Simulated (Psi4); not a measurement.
**UPBE/cc-pVDZ (sweep point 8) run of GeHF2 (SMILES [F][GeH][F])**

Aim: the vertical electron affinity of GeHF2 at UPBE/cc-pVDZ (sweep point 8), from 2 runs. 

Program for the calculation: Psi4 1.11.

4 further runs of the same task are left out: 4 set aside as unsound or not needed.

### 1 Starting point

The species is GeHF2 (4 atoms), meant as a doublet with charge 0. As SMILES, `[F][GeH][F]`. The shape is that of a PBE0-D4/def2-TZVP optimisation.

Bond lengths: F1–Ge2 1.732 Å, Ge2–F3 1.732 Å, Ge2–H4 1.564 Å. Angles: F1–Ge2–F3 103.8°, F1–Ge2–H4 106.9°, F3–Ge2–H4 107.0°.

### 2 The energy at UPBE/cc-pVDZ (sweep point 8)

f2geh.dat

```
memory 1.6 GB

molecule mol {
  0 2
  F     -0.250300    -0.050400     1.551900
  Ge     0.499400    -0.086500    -0.009500
  F     -0.446800    -1.234800    -0.896800
  H      0.253200     1.311400    -0.665800
  symmetry c1
}

set {
  basis cc-pVDZ
  reference uks
  puream true
  scf_type pk
  dft_radial_points 250
  dft_spherical_points 1202
  maxiter 100
}

e_tot, wfn = energy("pbe", return_wfn=True)
print_variables()
```

Started as:

```bash
$ psi4 -n 1 f2geh.dat f2geh.out
```

f2geh.out:

```text
[...]
  Running in c1 symmetry.
[...]
  Nuclear repulsion =  206.082072780868685
[...]
  Multiplicity = 2
[...]
  Nalpha       = 26
  Nbeta        = 25
[...]
    Number of basis functions: 60
[...]
   @UKS iter   1: -2276.24840700026016   -2.97646e+00   1.73668e-02 ADIIS/DIIS
[...]
   @UKS iter   9: -2276.78011058502443   -4.14093e-09   9.49862e-07 DIIS
[...]
   @S^2 Observed:                7.518990575E-01
[...]
    Orbital Energies [Eh]
    ---------------------
    Alpha Occupied:
       1A   -397.148570     2A    -49.255165     3A    -43.870261
       4A    -43.869565     5A    -43.869119     6A    -24.260362
       7A    -24.260348     8A     -6.047110     9A     -4.262888
      10A     -4.262591    11A     -4.259744    12A     -1.181565
      13A     -1.172034    14A     -1.162926    15A     -1.162243
      16A     -1.161249    17A     -1.061907    18A     -1.037677
      19A     -0.518586    20A     -0.402408    21A     -0.395975
      22A     -0.369058    23A     -0.341734    24A     -0.332764
      25A     -0.332265    26A     -0.219187
    Alpha Virtual:
[...]
  @UKS Final Energy: -2276.78011058502443
   => Energetics <=
    Nuclear Repulsion Energy =            206.0820727808686854
    One-Electron Energy =               -3583.5301895376014727
    Two-Electron Energy =                1200.5026577046210150
    DFT Exchange-Correlation Energy =     -99.8346515329124884
    Empirical Dispersion Energy =           0.0000000000000000
    VV10 Nonlocal Energy =                  0.0000000000000000
    Total Energy =                      -2276.7801105850244312
[...]
 Multipole Moments:
 ------------------------------------------------------------------------------------
     Multipole            Electronic (a.u.)      Nuclear  (a.u.)        Total (a.u.)
 ------------------------------------------------------------------------------------
 L = 1.  Multiply by 2.5417464519 to convert [e a0] to [Debye]
 Dipole X            :          2.2226129           -1.5990694            0.6235436
 Dipole Y            :         -0.0922750            0.5568260            0.4645511
 Dipole Z            :         -0.1340232           -0.1408755           -0.2748987
 Magnitude           :                                                    0.8247324
[...]
```

Run time: 33 s. Hardware: 1 thread of Intel Xeon 6975P-C (Granite Rapids), shared host; peak memory 1.4 GiB.

### 3 The singlet anion

job.dat

```
memory 1600 MB

molecule system {
  -1 1
  F     -0.250300    -0.050400     1.551900
  Ge     0.499400    -0.086500    -0.009500
  F     -0.446800    -1.234800    -0.896800
  H      0.253200     1.311400    -0.665800
  units angstrom
  symmetry c1
}

set puream true
set scf_type pk
set dft_radial_points 250
set dft_spherical_points 1202

result = energy('pbe/cc-pVDZ')
print_variables()
```

Started as:

```bash
$ psi4 -i job.dat -o job.out -n 1
```

job.out:

```text
[...]
  Running in c1 symmetry.
[...]
  Nuclear repulsion =  206.082072780868685
[...]
  Multiplicity = 1
[...]
  Nalpha       = 26
  Nbeta        = 26
[...]
    Number of basis functions: 60
[...]
   @RKS iter   1: -2276.12967614129957   -2.85773e+00   1.85994e-02 ADIIS/DIIS
[...]
   @RKS iter   8: -2276.82447329308070   -2.44067e-07   7.04085e-07 DIIS
[...]
    Orbital Energies [Eh]
    ---------------------
    Doubly Occupied:
       1A   -396.840191     2A    -48.948224     3A    -43.562894
       4A    -43.562598     5A    -43.561898     6A    -23.996588
       7A    -23.996577     8A     -5.739443     9A     -3.956679
      10A     -3.954431    11A     -3.949694    12A     -0.883038
      13A     -0.869806    14A     -0.854769    15A     -0.853725
      16A     -0.851871    17A     -0.797087    18A     -0.772591
      19A     -0.246261    20A     -0.145418    21A     -0.133202
      22A     -0.112146    23A     -0.088043    24A     -0.084455
      25A     -0.073256    26A      0.082224
[...]
  @RKS Final Energy: -2276.82447329308070
   => Energetics <=
    Nuclear Repulsion Energy =            206.0820727808686854
    One-Electron Energy =               -3598.0088490085190642
    Two-Electron Energy =                1215.2530383019300189
    DFT Exchange-Correlation Energy =    -100.1507353673605820
    Empirical Dispersion Energy =           0.0000000000000000
    VV10 Nonlocal Energy =                  0.0000000000000000
    Total Energy =                      -2276.8244732930807004
[...]
 Multipole Moments:
 ------------------------------------------------------------------------------------
     Multipole            Electronic (a.u.)      Nuclear  (a.u.)        Total (a.u.)
 ------------------------------------------------------------------------------------
 L = 1.  Multiply by 2.5417464519 to convert [e a0] to [Debye]
 Dipole X            :          1.3397683           -1.5990694           -0.2593011
 Dipole Y            :         -0.5551197            0.5568260            0.0017063
 Dipole Z            :          0.1607570           -0.1408755            0.0198815
 Magnitude           :                                                    0.2600677
[...]
```

Run time: 24 s. Hardware: 1 thread of Intel Xeon 6975P-C (Granite Rapids), shared host; peak memory 1.4 GiB.

### 4 What came out

At UPBE/cc-pVDZ (sweep point 8):

| quantity | value |
| --- | --- |
| doublet GeHF2: total energy | -2276.78011 Eh |
| doublet GeHF2: dipole moment | 2.10 D |
| doublet GeHF2: HOMO energy (highest over α and β) | -5.96 eV |
| doublet GeHF2: LUMO energy (lowest over α and β) | -4.62 eV |
| doublet GeHF2: ⟨S²⟩ | 0.752 |
| singlet anion: total energy | -2276.82447 Eh |
| singlet anion: HOMO energy | 2.24 eV |
| singlet anion: LUMO energy | 6.23 eV |
| singlet anion: HOMO–LUMO gap (to an unbound level, set by the basis) | 4.00 eV |
| vertical electron affinity (to the singlet anion) | 1.207 eV |

What this shows: At fixed nuclei the extra electron is bound by 1.21 eV (28 kcal/mol). The basis has no diffuse functions, so the error can be as large as this value. The HOMO (singlet anion) lies at positive energy, 2.24 eV, as semi-local functionals often give for anions; only total energies tell whether the electron is bound.
